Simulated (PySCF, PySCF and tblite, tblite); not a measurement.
**C₅H₇ClO₂: a path driven as rotation about a bond, and NMR exchange**

Aim: the barrier and rate of rotation about a bond in C₅H₇ClO₂ (`CC(=O)/C(Cl)=C(/C)O`), and what it does to NMR lines.

Computed with tblite 0.8.0 (tight binding) and PySCF 2.14.0 (DFT, with response routines of our own); each step states its level. Atoms count from 0 throughout.

## Step 1: The starting structure

15 atoms, charge 0, multiplicity 1; geometry from: force field or distance geometry start.

Bonds of the start (Å): C0–C1 1.50, C0–H10 1.10, C0–H8 1.09, C0–H9 1.10, C1–C3 1.51, C1–O2 1.22, C3–C5 1.34, C3–Cl4 1.75, C5–C6 1.51, C5–O7 1.39, C6–H11 1.09, C6–H12 1.10, C6–H13 1.10, O7–H14 1.00.

## Step 2: GFN2-xTB relaxation, start minimum

The job: settings as JSON, then the geometry in Å.

```
{"job": {"xc": "GFN2-xTB", "basis": "xTB", "kind": "relax"}, "charge": 0, "multiplicity": 1}
C     -2.515400     0.125300     0.702200
C     -1.248100     0.556600     0.019700
O     -1.196100     1.580500    -0.645800
C     -0.010500    -0.286200     0.182200
Cl    -0.149400    -1.724300     1.164500
C      1.144500     0.065400    -0.406200
C      2.446600    -0.687300    -0.323300
O      1.284000     1.215100    -1.178600
H     -2.386400     0.098300     1.788700
H     -3.311900     0.856800     0.480700
H     -2.851300    -0.845900     0.322100
H      2.767000    -0.984700    -1.322500
H      2.388800    -1.597900     0.293900
H      3.224800    -0.051500     0.114000
H      0.409100     1.687900    -1.213600
```

The run is started by

```sh
> OMP_NUM_THREADS=1 python ens_run.py task.json out
```

The driver reads the study from task.json and runs its stages one after another.

Standard output:

```text
step      E/eV     max force
  0    -733.16650    2.493
  1    -733.27986    0.992
  2    -733.30378    0.406
  3    -733.31852    0.315
  4    -733.32902    0.366
  5    -733.33587    0.284
  6    -733.34049    0.242
  7    -733.34435    0.198
  8    -733.34620    0.104
  9    -733.34776    0.093
 10    -733.34976    0.166
 11    -733.35199    0.218
 12    -733.35354    0.141
 13    -733.35419    0.048
 14    -733.35450    0.058
 15    -733.35482    0.089
 16    -733.35515    0.086
 17    -733.35545    0.052
 18    -733.35575    0.042
 19    -733.35603    0.061
 20    -733.35628    0.058
 21    -733.35645    0.033
 22    -733.35658    0.027
 23    -733.35670    0.041
 24    -733.35681    0.037
 25    -733.35688    0.023
 26    -733.35691    0.016
 27    -733.35694    0.024
 28    -733.35697    0.026
 29    -733.35699    0.015
 30    -733.35700    0.006
 31    -733.35700    0.004
 32    -733.35700    0.004
 33    -733.35700    0.002
 34    -733.25627    1.389
 35    -733.32630    0.807
 36    -733.35225    0.571
 37    -733.35806    0.303
 38    -733.36001    0.138
 39    -733.36051    0.064
 40    -733.36079    0.038
 41    -733.36089    0.028
 42    -733.36099    0.023
 43    -733.36107    0.022
 44    -733.36112    0.022
 45    -733.36116    0.014
 46    -733.36118    0.014
 47    -733.36121    0.013
 48    -733.36125    0.019
 49    -733.36129    0.022
 50    -733.36134    0.019
 51    -733.36140    0.019
 52    -733.36146    0.017
 53    -733.36151    0.017
 54    -733.36158    0.027
 55    -733.36168    0.036
 56    -733.36184    0.038
 57    -733.36207    0.040
 58    -733.36238    0.046
 59    -733.36275    0.058
 60    -733.36326    0.065
 61    -733.36399    0.089
 62    -733.36503    0.145
 63    -733.36601    0.170
 64    -733.36390    0.227
 65    -733.36779    0.103
 66    -733.36828    0.045
 67    -733.36911    0.057
 68    -733.36966    0.174
 69    -733.37051    0.068
 70    -733.37104    0.076
 71    -733.37206    0.109
 72    -733.37262    0.043
 73    -733.37301    0.038
 74    -733.37347    0.066
 75    -733.37376    0.048
 76    -733.37417    0.055
 77    -733.37467    0.040
 78    -733.37492    0.040
 79    -733.37517    0.052
 80    -733.37542    0.059
 81    -733.37569    0.056
 82    -733.37600    0.042
 83    -733.37634    0.036
 84    -733.37656    0.037
 85    -733.37690    0.040
 86    -733.37709    0.036
 87    -733.37721    0.040
 88    -733.37739    0.045
 89    -733.37765    0.041
 90    -733.37803    0.038
 91    -733.37828    0.036
 92    -733.37848    0.036
 93    -733.37861    0.033
 94    -733.37883    0.029
 95    -733.37913    0.046
 96    -733.37956    0.062
 97    -733.37994    0.058
 98    -733.38017    0.033
 99    -733.38027    0.019
100    -733.38033    0.016
101    -733.38038    0.022
102    -733.38042    0.025
103    -733.38046    0.018
104    -733.38050    0.012
105    -733.38054    0.017
106    -733.38057    0.019
107    -733.38060    0.014
108    -733.38062    0.014
109    -733.38064    0.011
110    -733.38065    0.009
111    -733.38066    0.006
112    -733.38066    0.004
113    -733.38067    0.005
114    -733.38068    0.005
115    -733.38068    0.006
116    -733.38068    0.006
117    -733.38069    0.006
118    -733.38069    0.007
119    -733.38070    0.008
120    -733.38071    0.007
121    -733.38071    0.004
122    -733.38071    0.003
```

The energy fell by 0.214 eV, and the atoms moved 0.44 Å (root mean square).

## Step 3: Relaxed scan, rotation

The job: settings as JSON, then the geometry in Å.

```
{"job": {"xc": "GFN2-xTB", "basis": "xTB", "coordinate": [["t", [3, 5, 7, 14], 0.5], ["t", [6, 5, 7, 14], 0.5]], "kind": "drive"}, "charge": 0, "multiplicity": 1}
C     -2.485236     0.079905     0.636872
C     -1.215858     0.594442     0.027757
O     -1.163954     1.685419    -0.543176
C     -0.034798    -0.232901     0.127397
Cl    -0.141543    -1.764404     0.940860
C      1.168350     0.148390    -0.398894
C      2.396174    -0.694670    -0.307671
O      1.315052     1.299158    -1.027319
H     -2.343266    -0.079952     1.704008
H     -3.283898     0.798140     0.474249
H     -2.748836    -0.876254     0.189081
H      2.226959    -1.656376    -0.788728
H      2.645136    -0.884793     0.734798
H      3.219429    -0.180334    -0.794335
H      0.433181     1.772676    -1.027139
```

Standard output:

```text
point  coordinate     E/eV
  0    104.100     -733.33835
  1    118.600     -733.21828
  2    133.400     -733.04963
  3    148.600     -732.87860
  4    164.000     -732.74497
  5    179.600     -732.66975
  6    195.100     -732.65742
  7    210.300     -732.69072
  8    225.400     -732.74415
  9    240.300     -732.79664
 10    255.200     -732.83353
 11    269.900     -732.84741
```

The highest point is number 6, 15.7 kcal/mol above the first.

## Step 4: Nudged elastic band, leg 1

Changed since step 3:

```diff
@@ -1,2 +1,2 @@
-{"job": {"xc": "GFN2-xTB", "basis": "xTB", "coordinate": [["t", [3, 5, 7, 14], 0.5], ["t", [6, 5, 7, 14], 0.5]], "kind": "drive"}, "charge": 0, "multiplicity": 1}
+{"job": {"xc": "GFN2-xTB", "basis": "xTB", "kind": "neb"}, "charge": 0, "multiplicity": 1}
 C     -2.485236     0.079905     0.636872
```

Standard output:

```text
image   E - E0 / eV
  0       0.0000
  1       0.0663
  2       0.3668
  3       0.7242
  4       0.6861
  5       0.5792
  6       0.5317
```

The highest point is number 3, 16.7 kcal/mol above the first.

## Step 5: Saddle search, leg 1

The job: settings as JSON, then the geometry in Å.

```
{"job": {"xc": "GFN2-xTB", "basis": "xTB", "kind": "saddle"}, "charge": 0, "multiplicity": 1}
C     -2.554725    -0.018682     0.649823
C     -1.317850     0.623386     0.082206
O     -1.305072     1.752402    -0.351753
C     -0.085066    -0.195087     0.122917
Cl    -0.119634    -1.645915     1.068079
C      1.074601     0.133966    -0.484199
C      2.335227    -0.658148    -0.311187
O      1.117893     1.162763    -1.370017
H     -2.414470    -0.215466     1.711209
H     -3.400397     0.650219     0.515570
H     -2.749042    -0.967670     0.154981
H      2.209149    -1.660679    -0.717548
H      2.579594    -0.760559     0.745025
H      3.153496    -0.168295    -0.832801
H      1.476296     1.967765    -0.982306
```

Standard output:

```text
step      E/eV     max force
  0    -732.65648   0.0291
  1    -732.65780   0.0910
  2    -732.65746   0.0304
  3    -732.65794   0.0244
  4    -732.65804   0.0311
  5    -732.65809   0.0229
  6    -732.65812   0.0000
lowest wavenumbers (cm-1): -507.7 48.9 77.1 115.0 158.1 175.3
```

Point group C1; 1 imaginary mode, 508i cm⁻¹, carried by H14. Steps downhill from it reached both ends.

## Step 6: Shieldings, start: PBE0/pcSseg-1

The job: settings as JSON, then the geometry in Å.

```
{"job": {"kind": "nmr", "xc": "PBE0", "basis": "pcSseg-1", "pop": false}, "charge": 0, "multiplicity": 1}
C     -2.485236     0.079905     0.636872
C     -1.215858     0.594442     0.027757
O     -1.163954     1.685419    -0.543176
C     -0.034798    -0.232901     0.127397
Cl    -0.141543    -1.764404     0.940860
C      1.168350     0.148390    -0.398894
C      2.396174    -0.694670    -0.307671
O      1.315052     1.299158    -1.027319
H     -2.343266    -0.079952     1.704008
H     -3.283898     0.798140     0.474249
H     -2.748836    -0.876254     0.189081
H      2.226959    -1.656376    -0.788728
H      2.645136    -0.884793     0.734798
H      3.219429    -0.180334    -0.794335
H      0.433181     1.772676    -1.027139
```

Standard output:

```text
coarse grid: 13568 points
cycle   1  E = -804.5751200092  dE =  1.309e+00  |g| = 9.124e-01  |ddm| = 3.644e+00
cycle   2  E = -804.1025829743  dE =  4.725e-01  |g| = 1.799e+00  |ddm| = 2.542e+00
cycle   3  E = -804.7227396062  dE = -6.202e-01  |g| = 2.268e-01  |ddm| = 2.053e+00
cycle   4  E = -804.7331568352  dE = -1.042e-02  |g| = 8.284e-02  |ddm| = 2.562e-01
cycle   5  E = -804.7342554043  dE = -1.099e-03  |g| = 3.073e-02  |ddm| = 7.303e-02
cycle   6  E = -804.7344319145  dE = -1.765e-04  |g| = 8.178e-03  |ddm| = 2.926e-02
cycle   7  E = -804.7344437656  dE = -1.185e-05  |g| = 2.821e-03  |ddm| = 8.891e-03
cycle   8  E = -804.7344454526  dE = -1.687e-06  |g| = 9.814e-04  |ddm| = 3.098e-03
final grid: 127808 points
cycle   9  E = -804.7993436286  dE = -2.599e-05  |g| = 1.405e-02  |ddm| = 3.253e-02
cycle  10  E = -804.7992484050  dE =  9.522e-05  |g| = 2.626e-02  |ddm| = 3.245e-02
cycle  11  E = -804.7993801061  dE = -1.317e-04  |g| = 2.668e-03  |ddm| = 2.345e-02
cycle  12  E = -804.7993814623  dE = -1.356e-06  |g| = 5.680e-04  |ddm| = 2.341e-03
cycle  13  E = -804.7993815151  dE = -5.281e-08  |g| = 1.778e-04  |ddm| = 5.025e-04
cycle  14  E = -804.7993815208  dE = -5.678e-09  |g| = 5.044e-05  |ddm| = 1.551e-04
cycle  15  E = -804.7993815212  dE = -3.902e-10  |g| = 2.425e-05  |ddm| = 6.305e-05
converged SCF energy = -804.7993815212

GIAO shielding tensors (ppm)
atom      isotropic    diamagn.    paramagn.     s11        s22        s33       span
  0 C      156.225     250.772     -94.547    141.891    143.373    183.412     41.521
  1 C      -17.011     246.916    -263.927    -87.187    -57.818     93.973    181.159
  2 O     -162.464     404.115    -566.580   -531.772   -280.144    324.522    856.294
  3 C       69.904     265.110    -195.206    -22.055    112.536    119.232    141.287
  4 Cl     802.036    1149.818    -347.782    725.413    728.692    952.002    226.589
  5 C        3.813     251.183    -247.371    -85.812     -4.339    101.588    187.400
  6 C      162.560     248.593     -86.033    148.293    155.085    184.302     36.009
  7 O      142.788     393.872    -251.084      9.245    139.978    279.140    269.896
  8 H       29.164      29.437      -0.273     24.867     29.791     32.835      7.968
  9 H       29.663      27.914       1.749     25.814     27.857     35.319      9.506
 10 H       29.142      29.486      -0.345     24.778     29.914     32.733      7.955
 11 H       29.314      28.869       0.445     24.876     28.989     34.076      9.199
 12 H       29.310      28.880       0.430     24.851     29.019     34.059      9.208
 13 H       29.721      27.565       2.156     25.211     28.191     35.760     10.549
 14 H       17.809      32.523     -14.715      5.220     17.209     30.996     25.776
```

It took 22 s on 1 thread of Arm Neoverse V2, shared host; peak memory 0.82 GiB.

Key values: HOMO -6.89 eV, LUMO -1.50 eV; dipole 1.70 D.

(Continued in part 2 of 2.)
